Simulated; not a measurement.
# GeWCl3: a trial structure relaxed

Where does this trial cell of GeWCl3 go when cell and atoms are let free?

Computed with an electronic-structure code (DFT PBE, scalar-relativistic, plane waves, PAW, unless a step's input says otherwise).

1 further run of the same task is left out (set aside as unsound or not needed).

### 1 The structure to begin with

Symmetry: Pm-3m, No. 221, cubic system. The conventional cell has a = 5.058 Å, b = 5.058 Å, c = 5.058 Å, α = 90.00°, β = 90.00°, γ = 90.00°. Around Ge (site symmetry m-3m) lie 12 Cl at 3.58 Å. W (site symmetry m-3m) is surrounded by 6 Cl at 2.53 Å. Cl (site symmetry 4/mmm) has 2 W at 2.53 Å and 4 Ge at 3.58 Å in its first shell of neighbours.

Coordinates:

```xyz
5
Lattice="5.0579 0.0000 0.0000 0.0000 5.0579 0.0000 0.0000 0.0000 5.0579" Properties=species:S:1:pos:R:3 pbc="T T T"
Ge    2.5290    2.5290    2.5290
W     0.0000    0.0000    0.0000
Cl    2.5290    0.0000    0.0000
Cl    0.0000    2.5290    0.0000
Cl    0.0000    0.0000    2.5290
```

The cell is invented: species swapped into a database cell of Tb3GaC (Pm-3m, No. 221), with Cl on the Tb sites, Ge on the Ga sites and W on the C sites. Lengths come from tabulated atomic sizes and are only a guess.

### 2 A first look at the guess

The input, input.yaml:

```yaml
crystal:
  lattice:
    - [5.0579133, 0.0, 0.0]
    - [0.0, 5.0579133, 0.0]
    - [0.0, 0.0, 5.0579133]
  atoms:
    - { symbol: Ge, position: [0.5, 0.5, 0.5] }
    - { symbol: W, position: [0.0, 0.0, 0.0] }
    - { symbol: Cl, position: [0.5, 0.0, 0.0] }
    - { symbol: Cl, position: [0.0, 0.5, 0.0] }
    - { symbol: Cl, position: [0.0, 0.0, 0.5] }
basis:
  ecutwfc: 420
kpoints:
  mp_grid: { grid: [4, 4, 4] }
hamiltonian:
  xc: pbe
scf:
  occupations: { method: gaussian, width: 0.1 }
  lower_state_search: "off"
output:
  forces: true
  stress: true
  eigenvalues: true
```

On the command line:

```bash
$ dft run input.yaml --threads 1 --pin off --max-ram 2560MiB --backend cpu --events-out ev --progress --plain --runs-dir out
```

What it wrote, shortened:

```text
[...]
SCF converged after 8 iterations
Free energy (F): -17915.764322 eV
[...]
E sigma→0 (E₀):  -17915.738337 eV
Entropy (-TS):   -0.051970 eV (-10.394 meV/atom)
Fermi energy:    6.799200 eV
[...]
--- Forces (eV/Å), atoms counted from 1 ---
  atom   1  Ge     0.00000000    -0.00000000    -0.00000000
  atom   2  W     -0.00000000     0.00000000     0.00000000
  atom   3  Cl     0.00000000     0.00000000     0.00000000
  atom   4  Cl     0.00000000    -0.00000000    -0.00000000
  atom   5  Cl     0.00000000     0.00000000    -0.00000000
[...]
--- Stress (GPa, compression-positive) ---
       -6.675923       0.000000       0.000000
        0.000000      -6.675923       0.000000
        0.000000       0.000000      -6.675923
  P = ⅓ Tr σ = -6.6759 GPa (-66.759 kbar)
--- Band table (eV; the first three rows and the last of 10) ---
[...]
```

Run time: 3.2 s. Hardware: 1 thread of Intel Xeon Platinum 8259CL at 2.50GHz (Skylake/Cascade Lake), shared host; peak memory 0.42 GiB.

Read-out: pressure -6.7 GPa, largest force 0.00 eV/Å, gap on this mesh none (metal). The relaxation goes to the converged mesh at once.

### 3 Final relaxation

The input, input.yaml:

```yaml
crystal:
  lattice:
    - [5.0579133, 0.0, 0.0]
    - [0.0, 5.0579133, 0.0]
    - [0.0, 0.0, 5.0579133]
  atoms:
    - { symbol: Ge, position: [0.5, 0.5, 0.5], spin: 1.05 }
    - { symbol: W, position: [0.0, 0.0, 0.0], spin: 2.28 }
    - { symbol: Cl, position: [0.5, 0.0, 0.0] }
    - { symbol: Cl, position: [0.0, 0.5, 0.0] }
    - { symbol: Cl, position: [0.0, 0.0, 0.5] }
basis:
  ecutwfc: 420
kpoints:
  mp_grid: { grid: [8, 8, 8] }
hamiltonian:
  xc: pbe
scf:
  occupations: { method: gaussian, width: 0.1 }
output:
  forces: true
  stress: true
  eigenvalues: true
  populations: true
magnetization:
  spin_polarized: true
relax:
  adjacent_minimum: "off"
  f_tol: 0.01
  max_steps: 80
  cell: { stress_tol: 0.05 }
```

On the command line:

```bash
$ dft run input.yaml --threads 1 --pin off --max-ram 2560MiB --backend cpu --events-out ev --progress --plain --runs-dir out
```

What it wrote:

```text
Warning: RAYON_NUM_THREADS=1 ignored (pool sized by the plan → 1); use --threads N
Engine: dft, x86_64-unknown-linux-gnu
Pseudopotentials: kind: paw
Pseudopotential: Ge, paw, valence charge 14, recommended cutoff 420 eV (normal), Ge.paw
Pseudopotential: W, paw, valence charge 14, recommended cutoff 420 eV (normal), W.paw
Pseudopotential: Cl, paw, valence charge 7, recommended cutoff 420 eV (normal), Cl.paw
Functional definition: PBE
  parameter kappa = 0.804
  parameter beta = 0.06672455060314922
  exchange = pbe_x(kappa = kappa, mu = beta*pi^2/3)
  correlation = pbe_c(beta = beta)
Crystal: 5 atoms, lattice volume = 129.394 Å³
Basis set: ecut = 420 eV, 2517 PW (Γ), exchange–correlation on 72×72×72 points (8 copies of the dense FFT grid, shifted against one another)
Bands: 32, of which v1, the nominal top of the filled ones, is band 25 counted from 1 (24 counted from 0)
Symmetry: 48 space group operations
Space group: Pm-3m (ITA 221), of the structure as read, at distance tolerance 5.1e-5 Å
Magnetic group: BNS 221.92 (UNI 1594), of the structure as read, at distance tolerance 5.1e-5 Å
k-points: 35 of 512
Non-local potential: Ge, projectors of the file, l = 0: 2, l = 1: 2, l = 2: 3, l = 3: 1
Non-local potential: W, projectors of the file, l = 0: 3, l = 1: 2, l = 2: 2, l = 3: 1
Non-local potential: Cl, projectors of the file, l = 0: 2, l = 1: 2, l = 2: 2
PAW form: soft (Blöchl's): semilocal exchange-correlation on the pseudo side does not see the compensation charge
PAW one-centre angular grid: Ge, 590 points (default); XC on 64 Gauss nodes
PAW one-centre angular grid: W, 590 points (default); XC on 64 Gauss nodes
PAW one-centre angular grid: Cl, 110 points (default); XC on 64 Gauss nodes
Starting moments: Σ|m| = 3.33 μB on 2 of 5 sites
Initial wavefunctions: pseudopotential atomic-orbital guess
Functional: x = pbe(κ = 0.804, μ = 0.2195149727645171), c = pbe(β = 0.06672455060314922)
SCF iter   1: F=—  HF=-17916.928163 eV  |F-HF|=—  |Δ(HF+E_count)|=         —  Δρ=2.34e-2 (↑2.34e-2 ↓1.71e-2)  dr2=4.29e0  dr2_m=6.50e-2  M=3.500 μB ∫|m|=3.545 μB  β_m=0.30  ethr=3.10e-3  ⟨swp⟩=6.2  Hψ=10101  notcnv=0
Mixer restart at iter 1: flushing history
preconditioner: auto → Kerker (q_TF=auto, 2.321 Å⁻¹)  [metal: Δε(μ)=0.015 eV  Ē_g=8.736 eV  σ=0.100 eV  W_gap=0.08  n_scr=26 (ndim 8)  ℏωp=18.2 eV  f_vac=0.011  D(μ)=5.62/eV (n_scr^D=56)]
spin=Collinear: Kerker preconditioning applied to the charge; magnetization (m = ρ↑ − ρ↓) channel mixes plain (no charge-response kernel on spin).
SCF iter   2: F=—  HF=-17916.497750 eV  |F-HF|=—  |Δ(HF+E_count)|=   4.30e-1  Δρ=1.72e-2 (↑1.72e-2 ↓1.13e-2)  dr2=2.18e0  dr2_m=4.50e-2  M=3.726 μB ∫|m|=3.763 μB  β_m=0.59  ethr=3.10e-3  ⟨swp⟩=2.1  Hψ=3222  notcnv=0  defer=56
SCF iter   3: F=—  HF=-17916.034052 eV  |F-HF|=—  |Δ(HF+E_count)|=   4.64e-1  Δρ=5.54e-3 (↑5.54e-3 ↓3.74e-3)  dr2=1.14e-1  dr2_m=8.94e-3  M=4.101 μB ∫|m|=4.131 μB  β_m=0.59  ethr=3.10e-3  ⟨swp⟩=2.8  Hψ=3615  notcnv=0  defer=91
SCF iter   4: F=—  HF=-17916.115104 eV  |F-HF|=—  |Δ(HF+E_count)|=         —  Δρ=8.62e-3 (↑8.62e-3 ↓3.42e-3)  dr2=1.38e-1  dr2_m=3.93e-2  M=4.257 μB ∫|m|=4.293 μB  β_m=0.59  ethr=2.32e-4  ⟨swp⟩=2.1  Hψ=4684  notcnv=0  defer=82
Mixer restart at iter 4: flushing history
SCF iter   5: F=—  HF=-17916.174451 eV  |F-HF|=—  |Δ(HF+E_count)|=   5.93e-2  Δρ=5.43e-3 (↑5.43e-3 ↓1.55e-3)  dr2=1.02e-1  dr2_m=1.25e-2  M=4.294 μB ∫|m|=4.335 μB  β_m=0.79  ethr=2.32e-4  ⟨swp⟩=2.0  Hψ=2905  notcnv=0  defer=82
SCF iter   6: F=—  HF=-17916.140259 eV  |F-HF|=—  |Δ(HF+E_count)|=   3.42e-2  Δρ=1.78e-3 (↑1.78e-3 ↓1.49e-3)  dr2=8.83e-3  dr2_m=1.54e-3  M=4.484 μB ∫|m|=4.533 μB  β_m=0.81  ethr=2.09e-4  ⟨swp⟩=2.1  Hψ=4124  notcnv=0  defer=86
SCF iter   7: F=—  HF=-17916.169372 eV  |F-HF|=—  |Δ(HF+E_count)|=   2.91e-2  Δρ=1.32e-3 (↑1.14e-3 ↓1.32e-3)  dr2=1.08e-2  dr2_m=9.69e-4  M=4.558 μB ∫|m|=4.607 μB  β_m=0.81  ethr=1.80e-5  ⟨swp⟩=2.0  Hψ=4104  notcnv=0  defer=86
SCF iter   8: F=—  HF=-17916.173533 eV  |F-HF|=—  |Δ(HF+E_count)|=   4.16e-3  Δρ=9.10e-4 (↑6.81e-4 ↓9.10e-4)  dr2=4.05e-3  dr2_m=4.18e-4  M=4.577 μB ∫|m|=4.627 μB  β_m=0.86  ethr=1.80e-5  ⟨swp⟩=2.0  Hψ=3437  notcnv=0  defer=86
SCF iter   9: F=—  HF=-17916.173744 eV  |F-HF|=—  |Δ(HF+E_count)|=   2.10e-4  Δρ=2.92e-4 (↑2.26e-4 ↓2.92e-4)  dr2=1.91e-4  dr2_m=5.31e-5  M=4.607 μB ∫|m|=4.659 μB  β_m=0.93  ethr=8.27e-6  ⟨swp⟩=2.0  Hψ=3345  notcnv=0  defer=85
SCF iter  10: F=—  HF=-17916.173852 eV  |F-HF|=—  |Δ(HF+E_count)|=   1.09e-4  Δρ=8.27e-5 (↑6.24e-5 ↓8.27e-5)  dr2=2.12e-5  dr2_m=3.37e-6  M=4.634 μB ∫|m|=4.687 μB  β_m=0.96  ethr=3.91e-7  ⟨swp⟩=2.1  Hψ=4059  notcnv=0  defer=84
SCF iter  11: F=—  HF=-17916.173841 eV  |F-HF|=—  |Δ(HF+E_count)|=   1.16e-5  Δρ=1.08e-5 (↑8.34e-6 ↓1.08e-5)  dr2=7.76e-7  dr2_m=2.71e-8  M=4.645 μB ∫|m|=4.698 μB  β_m=0.98  ethr=4.32e-8  ⟨swp⟩=2.1  Hψ=3933  notcnv=0  defer=84
SCF iter  12: F=—  HF=-17916.173841 eV  |F-HF|=—  |Δ(HF+E_count)|=   4.49e-7  Δρ=3.30e-6 (↑3.25e-6 ↓3.30e-6)  dr2=8.56e-8  dr2_m=2.64e-9  M=4.645 μB ∫|m|=4.698 μB  β_m=0.99  ethr=1.58e-9  ⟨swp⟩=2.1  Hψ=3102  notcnv=0  defer=84
SCF iter  13: F=—  HF=-17916.173841 eV  |F-HF|=—  |Δ(HF+E_count)|=   8.93e-8  Δρ=2.59e-6 (↑2.59e-6 ↓2.56e-6)  dr2=8.20e-8  dr2_m=2.94e-9  M=4.645 μB ∫|m|=4.698 μB  β_m=1.00  ethr=1.75e-10  ⟨swp⟩=2.8  Hψ=4020  notcnv=0  defer=84
SCF iter  14: F=-17916.173841 eV  HF=-17916.173841 eV  |F-HF|=1.93e-9  |Δ(HF+E_count)|=   1.53e-8  Δρ=4.70e-7 (↑4.70e-7 ↓3.88e-7)  dr2=9.70e-10  dr2_m=5.01e-11  M=4.645 μB ∫|m|=4.698 μB  ethr=1.67e-10  ⟨swp⟩=6.1  Hψ=8601  notcnv=0
SCF 1 converged in 14 iterations: F = -17916.173841 eV  dr2 = 9.70e-10
relax step   1: F+E_penalty+E_count = -17916.17384142 eV  Δ(F+E_penalty+E_count) = +0.000e0 eV  max|allowed force component| = 7.432e-29 eV/Å  Δτ_max = 0.0000 Å  P = -2.097 GPa  Ω = 129.394 Å³  (14 SCF iters, dr2 threshold 1.00e-7 eV, accepted)
[... from here on, the SCF cycles and remarks between the steps are left out ...]
relax step   2: F+E_penalty+E_count = -17916.24622139 eV  Δ(F+E_penalty+E_count) = -7.238e-2 eV  max|allowed force component| = 7.849e-30 eV/Å  Δτ_max = 0.0000 Å  P = -1.805 GPa  Ω = 124.231 Å³  energy of the carried Pulay correction = +4.291e-4 eV  (10 SCF iters, dr2 threshold 5.00e-7 eV, accepted)
relax step   3: F+E_penalty+E_count = -17916.22603688 eV  Δ(F+E_penalty+E_count) = +2.018e-2 eV  max|allowed force component| = 8.138e-30 eV/Å  Δτ_max = 0.0000 Å  P = +4.217 GPa  Ω = 106.709 Å³  energy of the carried Pulay correction = +2.026e-3 eV  (11 SCF iters, dr2 threshold 5.00e-7 eV, rejected (line search))
relax step   4: F+E_penalty+E_count = -17916.29291672 eV  Δ(F+E_penalty+E_count) = -4.670e-2 eV  max|allowed force component| = 1.183e-29 eV/Å  Δτ_max = 0.0000 Å  P = -1.220 GPa  Ω = 118.405 Å³  energy of the carried Pulay correction = +9.348e-4 eV  (15 SCF iters, accepted)
relax step   5: F+E_penalty+E_count = -17916.28647755 eV  Δ(F+E_penalty+E_count) = +6.439e-3 eV  max|allowed force component| = 1.040e-29 eV/Å  Δτ_max = 0.0000 Å  P = +2.322 GPa  Ω = 109.709 Å³  energy of the carried Pulay correction = +1.736e-3 eV  (10 SCF iters, dr2 threshold 5.00e-7 eV, rejected (line search))
relax step   6: F+E_penalty+E_count = -17916.31642633 eV  Δ(F+E_penalty+E_count) = -2.351e-2 eV  max|allowed force component| = 9.322e-30 eV/Å  Δτ_max = 0.0000 Å  P = -0.092 GPa  Ω = 114.231 Å³  energy of the carried Pulay correction = +1.312e-3 eV  (14 SCF iters, accepted)
relax step   7: F+E_penalty+E_count = -17916.31650011 eV  Δ(F+E_penalty+E_count) = -7.378e-5 eV  max|allowed force component| = 6.502e-30 eV/Å  Δτ_max = 0.0000 Å  P = +0.022 GPa  Ω = 113.993 Å³  energy of the carried Pulay correction = +1.334e-3 eV  (9 SCF iters, dr2 threshold 2.11e-8 eV, accepted)
relax step   8: F+E_penalty+E_count = -17916.31520316 eV  Δ(F+E_penalty+E_count) = +1.297e-3 eV  max|allowed force component| = 7.159e-30 eV/Å  Δτ_max = 0.0000 Å  P = +0.021 GPa  Ω = 113.993 Å³  stress off target by 2.14e-2 GPa  SCF on the basis re-selected at this cell (its energy is not comparable with the rows above)  (10 SCF iters)
basis re-selected at this cell: Δ(F+E_penalty+E_count) = +1.297e-3 eV, ΔP = -0.001 GPa vs the last step (what re-selecting the basis moved, of the pressure what is left beyond the Pulay correction that the steps carried, after the strain that the cell walked since its last selection, with what the two solves' SCF thresholds leave and, on support functions, any second-order correction that the steps lacked; it is no measure of the basis error at this ecutwfc). This SCF's stress stands 2.14e-2 GPa from its target on what of the cell is left free (relax.cell.stress_tol is 5.00e-2 GPa) and its largest allowed force component is 7.16e-30 eV/Å (relax.f_tol is 1.00e-2 eV/Å): within both
SCF converged after 10 iterations
Magnetization: 2.8418 μB (25.9209 up, 23.0791 down)
Absolute magnetization: 2.8535 μB (∫|ρ↑−ρ↓|, with the PAW one-centre terms)
Spin contamination: 0.0097 ħ² per cell (⟨S²⟩ above its minimum at these occupations)
Per-site moments (μB) at R_I (Å): [(0.8101019612253746, 1.41428062916916), (0.966445010959661, 1.00004742338629), (0.044667096829224436, 1.00004742338629), (0.044667096829224456, 1.00004742338629), (0.0446670968292247, 1.00004742338629)]
Free energy (F): -17916.315203 eV
Harris-Foulkes:  -17916.315203 eV  (|F-HF|=3.64e-12)
Internal energy: -17916.299564 eV  (E = F + TS)
E sigma→0 (E₀):  -17916.307384 eV
Entropy (-TS):   -0.015639 eV (-3.128 meV/atom)
Fermi energy:    8.417886 eV
--- Per-component energies (eV) ---
  E_band       = -458.498866
  E_kinetic    = 1043.900890
  E_local      = -4403.651090  (includes V_loc(G=0)·N_el)
  E_nonlocal   = 501.372113
  E_hartree    = 1741.252374
  E_xc         = -659.589607
  E_vxc        = -663.718299  (∫ρ·V_xc dr)
  E_paw        = -12555.269159  (= ΣΔE_a)
  E_vpaw       = -418.907738  (= ΣTr[D̂ρ^β])
  E_aug_tail   = 0.000508  (compensation charges beyond the density's cutoff)
  E_ewald      = -3584.315594
  E_smearing   = -0.015639  (= −TS)
  E_closure    = -0.000000  (closes the sum)
  Σ components = -17916.315203   (vs F -17916.315203, Δ=0.00e0)
--- Forces (eV/Å), atoms counted from 1 ---
  atom   1  Ge     0.00000000     0.00000000     0.00000000
  atom   2  W     -0.00000000    -0.00000000    -0.00000000
  atom   3  Cl    -0.00000000     0.00000000     0.00000000
  atom   4  Cl    -0.00000000     0.00000000    -0.00000000
  atom   5  Cl     0.00000000    -0.00000000     0.00000000
  max |Σ_I F_I| component: 6.28e-30 eV/Å
--- Stress (GPa, compression-positive) ---
        0.021433       0.000000       0.000000
        0.000000       0.021433      -0.000000
        0.000000      -0.000000       0.021433
  P = ⅓ Tr σ = 0.0214 GPa (0.214 kbar)
--- Band table (eV; the first three rows and the last of 70) ---
  k-point 0 ↑: bands = ["-66.5907", "-31.0112", "-31.0112", "-31.0112", "-17.4340", "-17.4340", "-17.4332", "-17.4332", "-17.4332", "-9.6816", "-8.8041", "-8.8041", "-0.1712", "1.5569", "1.5569", "1.5569", "3.7126", "3.7126", "3.7126", "3.8145", "3.8145", "3.8145", "6.3155", "6.3155", "6.3155", "8.1626", "8.1626", "9.1537", "9.1537", "9.1537", "9.8650", "12.4739"]
[... 3 lines left out ...]
--- Relaxed structure (7 steps of the walk, 5 accepted, 1 SCFs on fresh bases) ---
  F+E_penalty+E_count = -17916.31520316 eV   max|allowed force component| = 7.159e-30 eV/Å   (the final SCF, on the basis selected at the relaxed cell)
  cell:  # Å, volume = 113.9935 Å³
    - [4.848714780054739, -8.19021770620926e-34, 7.623472696532809e-34]
    - [-1.0758124298725575e-33, 4.848714780054739, -1.2839532962581572e-34]
    - [7.623472696532809e-34, -1.2839532962581572e-34, 4.848714780054739]
  atoms:
    - { symbol: Ge, position: [0.5, 0.5, 0.5] }
    - { symbol: W, position: [-6.349078741117157e-48, 1.8642138487020687e-36, 2.77648871078568e-37] }
    - { symbol: Cl, position: [0.5, 1.566732915398873e-36, -3.173129955278513e-37] }
    - { symbol: Cl, position: [-6.346259910496172e-36, 0.5, 2.7764887107856693e-37] }
    - { symbol: Cl, position: [-6.346259910493275e-36, 1.3684122931979256e-36, 0.5] }
--- Löwdin populations: 5 sites ---
  site symbol       q [e]    m [muB]
     0     Ge     13.8866     1.2540
     1      W     13.4518     1.4227
     2     Cl      7.1435     0.0383
     3     Cl      7.1435     0.0383
     4     Cl      7.1435     0.0383
  spilling = 0.004717 (of n_electrons = 49.000000)
```

Run time: 3.6 min. Hardware: 1 thread of Intel Xeon Platinum 8259CL at 2.50GHz (Skylake/Cascade Lake), shared host; peak memory 0.63 GiB.

The steps of the relaxation:

| step | E - E(step 1) (eV/cell) | largest force component (eV/Å) | pressure (GPa) | volume (Å³) |
| --- | --- | --- | --- | --- |
| 1 | 0.0000 | 0.0000 | -2.10 | 129.39 |
| 2 | -0.0724 | 0.0000 | -1.80 | 124.23 |
| 3 | -0.0522 | 0.0000 | 4.22 | 106.71 |
| 4 | -0.1191 | 0.0000 | -1.22 | 118.41 |
| 5 | -0.1126 | 0.0000 | 2.32 | 109.71 |
| 6 | -0.1426 | 0.0000 | -0.09 | 114.23 |
| 7 | -0.1427 | 0.0000 | 0.02 | 113.99 |
| 8 | -0.1414 | 0.0000 | 0.02 | 113.99 |

Step 1 is the start. Step 8 repeats the geometry before it on a plane-wave basis chosen anew for that cell, so its energy need not be comparable with the rows above. Steps 3, 5 were tried and not accepted.

|  | before | after | change |
| --- | --- | --- | --- |
| a (Å) | 5.058 | 4.849 | -4.1 % |
| b (Å) | 5.058 | 4.849 | -4.1 % |
| c (Å) | 5.058 | 4.849 | -4.1 % |
| volume (Å³/atom) | 25.88 | 22.80 | -11.9 % |
| shortest distance (Å) | 2.529 | 2.424 | -4.1 % |
| space group (0.01 Å) | Pm-3m | Pm-3m | same |

Forces and stress were held to the start's 48 operations: a distortion of lower symmetry was not tested.

Per atom:

```
atom  moment in the atom's sphere (μB)  Löwdin electrons
 Ge1                              0.81             13.89
  W2                              0.97             13.45
 Cl3                              0.04              7.14
 Cl4                              0.04              7.14
 Cl5                              0.04              7.14
```

The Löwdin counts miss 0.23 of the 49 electrons, which the atomic orbitals do not span, so they are no charges.

(Part 1 of 2 ends here.)
